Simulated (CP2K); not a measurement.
# A workflow on C2H6OSi2 (SMILES O[SiH2]C#C[SiH3]), part 2 of 2

CP2K 2026.2. The steps go on from the part before.

### Step 4. The triplet: a structure relaxation at PM3 (run 3)

The input, molecule.inp:

```
&GLOBAL
    PROJECT_NAME molecule
    RUN_TYPE GEO_OPT
    PRINT_LEVEL LOW
&END GLOBAL

&FORCE_EVAL
    METHOD Quickstep
    &DFT
        MULTIPLICITY 3
        UKS T
        &QS
            METHOD PM3
            EPS_DEFAULT 1.0E-10
            &SE
                &COULOMB
                    CUTOFF [angstrom] 50
                    RC_RANGE [angstrom] 0
                &END COULOMB
                &EXCHANGE
                    CUTOFF [angstrom] 50
                    RC_RANGE [angstrom] 0
                &END EXCHANGE
            &END SE
        &END QS
        ! isolated system
        &POISSON
            PERIODIC NONE
            POISSON_SOLVER ANALYTIC
        &END POISSON
        ! self-consistent field
        &SCF
            SCF_GUESS ATOMIC
            EPS_SCF 1.0E-07
            MAX_SCF 30
            &OT
                MINIMIZER CG
                PRECONDITIONER FULL_SINGLE_INVERSE
            &END OT
            &OUTER_SCF
                EPS_SCF 1.0E-07
                MAX_SCF 10
            &END OUTER_SCF
        &END SCF
        &PRINT
            &MOMENTS
                PERIODIC F
                REFERENCE COM
                MAX_MOMENT 1
            &END MOMENTS
            &MULLIKEN OFF
            &END MULLIKEN
            &HIRSHFELD OFF
            &END HIRSHFELD
        &END PRINT
    &END DFT
    &SUBSYS
        &CELL
            ABC 12.3 13.5 13.7
            PERIODIC NONE
        &END CELL
        &COORD
            UNIT bohr
            O      8.7092734     9.2154195    15.7657129
            Si    11.8170187    10.0422975    15.8924814
            C     12.6398489    12.2218812    13.5507668
            C     13.2078288    13.7270008    11.9477726
            Si    14.0069184    15.8941708     9.6426186
            H      7.5615142    10.5734882    15.9191417
            H     12.5365263    11.1855440    18.3998022
            H     13.3205188     7.6582833    15.5163957
            H     15.4081881    18.0625295    10.7949603
            H     15.6450955    14.6784703     7.6857202
            H     11.6655269    16.8755548     8.3986270
        &END COORD
        &TOPOLOGY
            &CENTER_COORDINATES
            &END CENTER_COORDINATES
        &END TOPOLOGY
    &END SUBSYS
&END FORCE_EVAL

&MOTION
    &GEO_OPT
        OPTIMIZER BFGS
        MAX_ITER 100
        MAX_FORCE 4.5E-04
        RMS_FORCE 3.0E-04
    &END GEO_OPT
    &PRINT
        &TRAJECTORY
            &EACH
                GEO_OPT 1
            &END EACH
        &END TRAJECTORY
        &FORCES ON
            &EACH
                GEO_OPT 1
            &END EACH
        &END FORCES
        &RESTART OFF
        &END RESTART
        &RESTART_HISTORY OFF
        &END RESTART_HISTORY
    &END PRINT
&END MOTION
```

Run with:

```sh
OMP_NUM_THREADS=1 cp2k.psmp -i molecule.inp -o molecule.out
```

What it wrote:

```text
CP2K| version string:                                       CP2K version 2026.2
[...]
 GLOBAL| Method name                                                        CP2K
[...]
 GLOBAL| Run type                                                        GEO_OPT
[...]
                             - Atoms:                                         11
[...]
                             - Spherical basis functions:                     26
[...]
 Number of electrons:                                                         15
[...]
     1 OT CG       0.80E-01    0.0     0.15147152       -22.2926096260 -2.23E+01
[...]
  *** SCF run converged in    10 steps ***
[...]
 ENERGY| Total FORCE_EVAL ( QS ) energy [hartree]            -28.069522074507375
[...]
 OPT| Step number                                                              0
[...]
 OPT| Total energy [hartree]                                      -28.0695220745
[...]
 OPT| Step number                                                             58
[...]
 OPT| Total energy [hartree]                                      -28.0939859967
[...]
 OPT| Step number                                                             59
[...]
 OPT| Total energy [hartree]                                      -28.0939860923
[...]
 ***                    GEOMETRY OPTIMIZATION COMPLETED                      ***
[...]
    22 OT CG       0.71E+00    0.0     0.00000009       -28.0939860923 -3.01E-12
  *** SCF run converged in    22 steps ***
  Core-core repulsion energy [eV]:                           1520.98370658680005
  Core Hamiltonian energy [eV]:                             -1175.34981081903879
  Two-electron integral energy [eV]:                        -2220.22027077391886
  Electronic energy [eV]:                                   -2285.45994620599822
  Total energy [eV]:                                         -764.47623961919817
  Atomic reference energy [eV]:                               766.17870740509511
  Heat of formation [kcal/mol]:                                39.25984291949215
[...]
 SE_DIPOLE| Moment [Debye]         -0.47778108      -0.37435399       0.10352867
 SE_DIPOLE| Derivative [a.u.]       0.00000000       0.00000000       0.00000000
 ENERGY| Total FORCE_EVAL ( QS ) energy [hartree]            -28.093986092331932
[...]
```

Wall time 52 s (1 thread of Arm Neoverse N1, shared host); peak memory 0.14 GiB.

Steps, from the record of the run:

```tsv
step	energy from the first frame kept (eV)	largest force (eV/Å)
1	0.0000	0.5880
4	-0.0202	0.0297
7	-0.0216	0.0648
10	-0.0260	0.1169
13	-0.0339	0.2127
16	-0.0374	0.0583
19	-0.0425	0.2748
22	-0.0533	0.5586
25	-0.0756	0.2297
28	-0.0846	0.2041
31	-0.0865	0.1045
34	-0.0870	0.0367
37	-0.0871	0.0160
40	-0.0872	0.0188
43	-0.0875	0.0652
46	-0.0877	0.0136
49	-0.0878	0.0117
52	-0.0878	0.0112
55	-0.0878	0.0139
58	-0.0878	0.0057
60	-0.0878	0.0036
```

After the run. Bond lengths: O1–Si2 1.703 Å, Si2–C3 1.733 Å, C3–C4 1.307 Å, C4–Si5 1.717 Å, O1–H6 0.945 Å, Si2–H7 1.509 Å, Si2–H8 1.507 Å, Si5–H9 1.497 Å, Si5–H10 1.498 Å, Si5–H11 1.495 Å. Some angles: O1–Si2–C3 113.6°, Si2–C3–C4 158.2°, C3–C4–Si5 157.9°, O1–Si2–H7 112.7°, O1–Si2–H8 106.9°, C3–Si2–H7 105.0°, C3–Si2–H8 111.2°, Si2–O1–H6 115.0°, C4–Si5–H9 107.4°, C4–Si5–H10 112.5°.

### Step 5. Energy and forces at PM3 (run 4)

The input, qs.inp:

```
&FORCE_EVAL
   METHOD QUICKSTEP
   &DFT
      &QS
         METHOD PM3
         EPS_DEFAULT 1.0E-10
         &SE
            &COULOMB
               CUTOFF [angstrom] 50
               RC_RANGE [angstrom] 0
            &END COULOMB
            &EXCHANGE
               CUTOFF [angstrom] 50
               RC_RANGE [angstrom] 0
            &END EXCHANGE
         &END SE
      &END QS
      &POISSON
         PERIODIC NONE
         POISSON_SOLVER ANALYTIC
      &END POISSON
      &SCF
         SCF_GUESS ATOMIC
         EPS_SCF 1.0E-07
         MAX_SCF 100
         ADDED_MOS 2
         &DIAGONALIZATION
            ALGORITHM STANDARD
         &END DIAGONALIZATION
         &MIXING
            METHOD DIRECT_P_MIXING
            ALPHA 0.4
         &END MIXING
      &END SCF
      &PRINT
         &MOMENTS
            PERIODIC F
            REFERENCE COM
            MAX_MOMENT 1
         &END MOMENTS
         &MO ON
            ENERGIES T
            OCCUPATION_NUMBERS T
            NDIGITS 6
            &EACH
               QS_SCF 0
            &END EACH
            ADD_LAST NUMERIC
         &END MO
         &HIRSHFELD OFF
         &END HIRSHFELD
      &END PRINT
   &END DFT
   &SUBSYS
      &CELL
         ABC 12.3 13.2 13.5
         PERIODIC NONE
      &END CELL
      &COORD
         UNIT bohr
         O      8.8011386     9.0658364    15.2898232
         Si    11.8398523    10.0604805    15.6498293
         C     12.4362593    12.9725088    14.2740973
         C     13.0681194    14.5952922    12.5223628
         Si    13.9964890    15.6540490     9.5991416
         H      7.5626669    10.1665055    15.9542188
         H     12.5788032    10.3731829    18.3856066
         H     13.5111355     8.0385302    14.5410873
         H     15.6156139    17.9393515    10.0014568
         H     15.5451649    13.7458300     8.1957290
         H     11.7666159    16.3707806     8.0211032
      &END COORD
      &TOPOLOGY
         &CENTER_COORDINATES
         &END CENTER_COORDINATES
      &END TOPOLOGY
   &END SUBSYS
   &PRINT
      &FORCES ON
      &END FORCES
   &END PRINT
&END FORCE_EVAL
&GLOBAL
   PROJECT_NAME qs
   RUN_TYPE ENERGY_FORCE
   PRINT_LEVEL MEDIUM
&END GLOBAL
```

Run with:

```sh
OMP_NUM_THREADS=1 cp2k.psmp qs.inp > qs.out
```

What it wrote:

```text
CP2K| version string:                                       CP2K version 2026.2
[...]
 GLOBAL| Method name                                                        CP2K
[...]
 GLOBAL| Run type                                                   ENERGY_FORCE
[...]
                             - Atoms:                                         11
[...]
                             - Spherical basis functions:                     26
[...]
 Number of electrons:                                                         28
[...]
     1 P_Mix/Diag. 0.40E+00    0.0     0.81660831       -21.9253494891 -2.19E+01
[...]
    22 DIIS/Diag.  0.58E-07    0.0     0.00000008       -28.1794837069 -7.82E-14
  *** SCF run converged in    22 steps ***
  Core-core repulsion energy [eV]:                           1520.98370964481001
  Core Hamiltonian energy [eV]:                             -1179.17614386710193
  Two-electron integral energy [eV]:                        -2217.22062761119878
  Electronic energy [eV]:                                   -2287.78645767270109
  Total energy [eV]:                                         -766.80274802789120
  Atomic reference energy [eV]:                               766.17870740509511
  Heat of formation [kcal/mol]:                               -14.39071977121226
[...]
 SE_DIPOLE| Moment [Debye]         -0.30136914      -0.43046925       0.07338771
 SE_DIPOLE| Derivative [a.u.]       0.00000000       0.00000000       0.00000000
 ENERGY| Total FORCE_EVAL ( QS ) energy [hartree]            -28.179483706894921
 FORCES| Atomic forces [hartree/bohr]
 FORCES|   Atom     x               y               z               |f|
 FORCES|      1  5.21507163E-04  6.87991811E-04 -6.07124085E-04   1.05541561E-03
 FORCES|      2 -1.67549474E-03  2.44188615E-03  1.40111618E-02   1.43207104E-02
 FORCES|      3  4.72497882E-02  1.13144676E-01 -1.37577799E-01   1.84287577E-01
 FORCES|      4 -4.60719918E-02 -1.29192474E-01  1.21230801E-01   1.83057999E-01
 FORCES|      5  2.59912007E-03  1.35757807E-02  3.47892927E-03   1.42534275E-02
 FORCES|      6  7.32854424E-05 -4.88431013E-06  7.04606250E-05   1.01780707E-04
 FORCES|      7 -1.12395378E-03 -2.56714435E-03  1.49143191E-03   3.17456633E-03
 FORCES|      8 -1.01776495E-05  2.47620130E-03 -2.13451429E-03   3.26922433E-03
 FORCES|      9  3.60382978E-04  1.36659319E-03 -2.81453393E-03   3.14945298E-03
 FORCES|     10 -1.43967165E-03 -1.77309433E-03  2.62332717E-03   3.47827017E-03
 FORCES|     11 -4.82794247E-04 -1.55531865E-04  2.27860087E-04   5.56058149E-04
 FORCES| Sum     8.32667268E-17 -3.19189120E-16 -2.49800181E-16
 FORCES| Total atomic force                                       4.13781551E-16
[...]
```

Wall time 0.46 s (1 thread of Arm Neoverse N1, shared host); peak memory 0.14 GiB.

### Step 6. What came out

This closing draws on all 2 parts.

| quantity | value |
| --- | --- |
| run 1, PM3: total energy at the end | -28.21052 Eh |
| run 1, PM3: dipole moment | 1.34 D |
| run 1, PM3: heat of formation | -33.9 kcal/mol |
| triplet, run 2: total energy | -28.06952 Eh |
| triplet, run 2: dipole moment | 1.38 D |
| triplet, run 2: heat of formation at this unrelaxed shape | 54.6 kcal/mol |
| triplet, run 2: largest force on an atom | 11.826 eV/Å |
| triplet, run 3: total energy at the end | -28.09399 Eh |
| triplet, run 3: dipole moment | 0.62 D |
| triplet, run 3: heat of formation | 39.3 kcal/mol |
| run 4, PM3: total energy | -28.17948 Eh |
| run 4, PM3: dipole moment | 0.53 D |
| run 4, PM3: HOMO energy | -9.17 eV |
| run 4, PM3: LUMO energy | 0.34 eV |
| run 4, PM3: HOMO–LUMO gap | 9.51 eV |
| run 4, PM3: heat of formation at this unrelaxed shape | -14.4 kcal/mol |
| run 4, PM3: largest force on an atom | 9.476 eV/Å |
| adiabatic energy of the triplet above the singlet (no zero-point term) | 3.171 eV |

The adiabatic energy of the triplet above the singlet (no zero-point term) is 3.17 eV (306 kJ/mol). The optimisation (run 1, PM3) took 7 steps. The optimisation (triplet, run 3) took 59 steps.
